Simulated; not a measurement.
# Be: a trial structure relaxed, part 4 of 4

Where does this trial cell of Be go when cell and atoms are let free?

DFT PBE, scalar-relativistic, plane waves, PAW. The steps go on from the part before.

## 7. Relaxation repeated from the relaxed cell

Contents of input.yaml:

```yaml
crystal:
  lattice:
    - [2.0157136274, 0.0, 0.0]
    - [0.0, 2.0157136274, 0.0]
    - [0.0, 0.0, 34.0244180197]
  atoms:
    - { symbol: Be, position: [0.5, 0.5, 0.3260179831] }
    - { symbol: Be, position: [0.5, 0.5, 0.173623186] }
    - { symbol: Be, position: [0.5, 0.5, 0.2498205846] }
  periodic: [true, true, false]
basis:
  ecutwfc: 420
kpoints:
  mp_grid: { grid: [22, 22, 1] }
hamiltonian:
  xc: pbe
scf:
  occupations: { method: gaussian, width: 0.1 }
output:
  forces: true
  stress: true
  eigenvalues: true
  write_density: true
  write_potential: true
  elf: true
  volumetric_format: npy
relax:
  adjacent_minimum: "off"
  f_tol: 0.01
  max_steps: 80
  cell: { stress_2d_tol: 0.02 }
```

Started as:

```bash
dft run input.yaml --threads 1 --pin off --max-ram 2560MiB --backend cpu --events-out ev --progress --plain --runs-dir out
```

Log, cut to the lines that bear on the results:

```text
Warning: RAYON_NUM_THREADS=1 ignored (pool sized by the plan → 1); use --threads N
[...]
Pseudopotentials: kind: paw
Pseudopotential: Be, paw, valence charge 2, recommended cutoff 420 eV (normal), Be.paw
Functional definition: PBE
[...]
Crystal: 3 atoms, lattice volume = 138.245 Å³
Basis set: ecut = 420 eV, 2765 PW (Γ), exchange–correlation on 30×30×480 points (8 copies of the dense FFT grid, shifted against one another)
Bands: 7, of which v1, the nominal top of the filled ones, is band 3 counted from 1 (2 counted from 0)
Symmetry: 16 space group operations
[...]
WARN: The input density's exchange-correlation potential varies sharply where the density is thin. Do not read a vacuum level from v_tot or v_xc, or from such a field of the output density. On a cell that repeats whose density bears no net charge and no dipole along the vacuum's axis use [...]
--- Relaxed structure (1 steps of the walk, 1 accepted, 1 SCFs on fresh bases) ---
  F+E_penalty+E_count = -275.33355992 eV   max|allowed force component| = 1.114e-4 eV/Å   (the final SCF, on the basis selected at the relaxed cell)
  cell:  # Å, volume = 138.2447 Å³
    - [2.0157136274, 0.0, 0.0]
    - [0.0, 2.0157136274, 0.0]
    - [0.0, 0.0, 34.0244180197]
  atoms:
    - { symbol: Be, position: [0.49999999999999994, 0.49999999999999994, 0.32601798311666663] }
    - { symbol: Be, position: [0.49999999999999994, 0.49999999999999994, 0.17362318601666663] }
    - { symbol: Be, position: [0.49999999999999994, 0.49999999999999994, 0.24982058456666664] }
```

Wall time 18 s (1 thread of Intel Xeon at 2.70GHz, shared host); peak memory 0.46 GiB.

Step by step:

```
step  energy from step 1 (eV/cell)  largest force component (eV/Å)  area (Å²)
   1                        0.0000                          0.0001      4.063
   2                        0.0000                          0.0001      4.063
```

Step 1 is the start. The plane-wave basis is chosen anew at step 2, where the geometry repeats and the energy can jump.

```
                                                 before            after
                                 a (Å)            2.016            2.016
                                 b (Å)            2.016            2.016
                                 γ (°)             90.0             90.0
                        area (Å²/atom)             1.35             1.35
thickness between outermost nuclei (Å)             5.19             5.19
                 shortest distance (Å)            2.016            2.016
                           layer group  p4/mmm (No. 61)  p4/mmm (No. 61)
```

Density in a lattice plane of the grid's cell (edges 2.02 and 34.02 Å, at 0.500 of the third edge), which holds Be.

Ten even steps from '0' (0.00 e/Å³) to '9' (0.31 e/Å³):
```
000000
000000
000000
000000
000000
000000
000000
000000
000000
000000
000000
000000
444344
444444
995259
444444
444344
000000
000000
000000
```
Columns run along the first of these edges and rows up along the second, over one cell in 6 and 20 even steps from the bottom left corner. Atoms in the plane (fractional): Be at (0.50, 0.33), Be at (0.50, 0.17), Be at (0.50, 0.25).

ELF in the same plane.

Values, 12 rows by 6 columns:
```
0.00 0.00 0.00 0.00 0.00 0.00
0.00 0.00 0.00 0.00 0.00 0.00
0.00 0.00 0.00 0.00 0.00 0.00
0.00 0.00 0.00 0.00 0.00 0.00
0.00 0.00 0.00 0.00 0.00 0.00
0.00 0.00 0.00 0.00 0.00 0.00
0.00 0.00 0.00 0.00 0.00 0.00
0.82 0.63 0.09 0.00 0.09 0.63
0.78 0.54 0.06 0.00 0.06 0.54
0.82 0.63 0.10 0.00 0.10 0.63
0.00 0.00 0.00 0.00 0.00 0.00
0.00 0.00 0.00 0.00 0.00 0.00
```
Columns run along the first of these edges and rows up along the second, over one cell in 6 and 12 even steps from the bottom left corner. Atoms in the plane (fractional): Be at (0.50, 0.33), Be at (0.50, 0.17), Be at (0.50, 0.25).

Both are smooth fields of the valence electrons: close to the nuclei they are not physical.

The highest ELF values outside the cores: 0.88 between the atoms, 1.4 Å from Be; 0.88 on the Be–Be line, 1.4 Å from Be.

## 8. Variant: dr2_threshold 1.0e-05

Edit input.yaml of step 7 so:

```diff
@@ -18,14 +18,6 @@
   occupations: { method: gaussian, width: 0.1 }
+  convergence: { dr2_threshold: 1.0e-05 }
 output:
   forces: true
+  eigenvalues: true
   stress: true
-  eigenvalues: true
-  write_density: true
-  write_potential: true
-  elf: true
-  volumetric_format: npy
-relax:
-  adjacent_minimum: "off"
-  f_tol: 0.01
-  max_steps: 80
-  cell: { stress_2d_tol: 0.02 }
```

Started as:

```bash
dft run input.yaml --threads 1 --pin off --max-ram 2560MiB --backend cpu --events-out ev --progress --plain --runs-dir out
```

Log, cut to the lines that bear on the results:

```text
Warning: scf.convergence.dr2_threshold = 1e-5 eV is looser than this run's default, which is 1e-7 eV or tighter. The error in the forces grows as the threshold's square root, so leave the key out unless less accurate forces are enough
Warning: output.stress: scf.convergence.dr2_threshold = 1e-5 eV is looser than the 3e-10 eV advised for a printed stress (1e-10 eV for each atom of the cell: 3). What an SCF threshold leaves in a stress goes as its square root, and in the free energy as the threshold itself, and one [...]
Warning: RAYON_NUM_THREADS=1 ignored (pool sized by the plan → 1); use --threads N
[...]
[... 1 set-up line as earlier in the session ...]
[...]
SCF converged after 6 iterations
Free energy (F): -275.333560 eV
[...]
E sigma→0 (E₀):  -275.331597 eV
Entropy (-TS):   -0.003926 eV (-1.309 meV/atom)
Fermi energy:    -4.492031 eV
[...]
--- Forces (eV/Å), atoms counted from 1 ---
  atom   1  Be     0.00000000     0.00000000     0.00010820
  atom   2  Be     0.00000000     0.00000000    -0.00010820
  atom   3  Be     0.00000000     0.00000000     0.00000000
[...]
--- 2D stress c σ (N/m, compression-positive) ---
        0.002393       0.000000       0.000000
        0.000000       0.002393       0.000000
        0.000000       0.000000       0.000000
  P = ½ c Tr σ = 0.0024 N/m
--- Band table (eV; the first three rows and the last of 78) ---
  k-point 0: bands = ["-13.3976", "-12.1816", "-10.1870", "-8.0070", "-4.8909", "-1.7203", "-0.3060"]
[...]
```

It took 6 s on 1 thread of Intel Xeon at 2.70GHz, shared host; peak memory 0.41 GiB.

```
    run     ending  energy change  gap (eV)  force (eV/Å)  cycles  time
 step 7  converged              0      0.00          0.00       -  18 s
variant  converged   0.0 meV/atom      0.00          0.00       6   6 s
```

Same state: the changed convergence setting leaves the energy within 0.5 meV/atom.

## 9. What came out

What follows sums up all 4 parts. Changes of volume or cell count from the first structure of part 1.

| quantity | value |
| --- | --- |
| symmetry at the end (tolerance 0.05 Å) | layer group p4/mmm (No. 61) |
| relaxed cell | a = 2.016 Å, b = 2.016 Å, γ = 90.0° |
| area | 1.35 Å²/atom |
| thickness between outermost nuclei | 5.19 Å |
| energy over the standard state | +0.99 eV/atom |
| gap on the mesh | none (metal) |

In words: The layer group p4/mmm (No. 61) is kept, and the area per atom shrinks by 12.7 % from the first guess. It lies above the element's standard state, so it is metastable at best. No finished test with a distortion of lower symmetry is shown, so the end may be a saddle point.
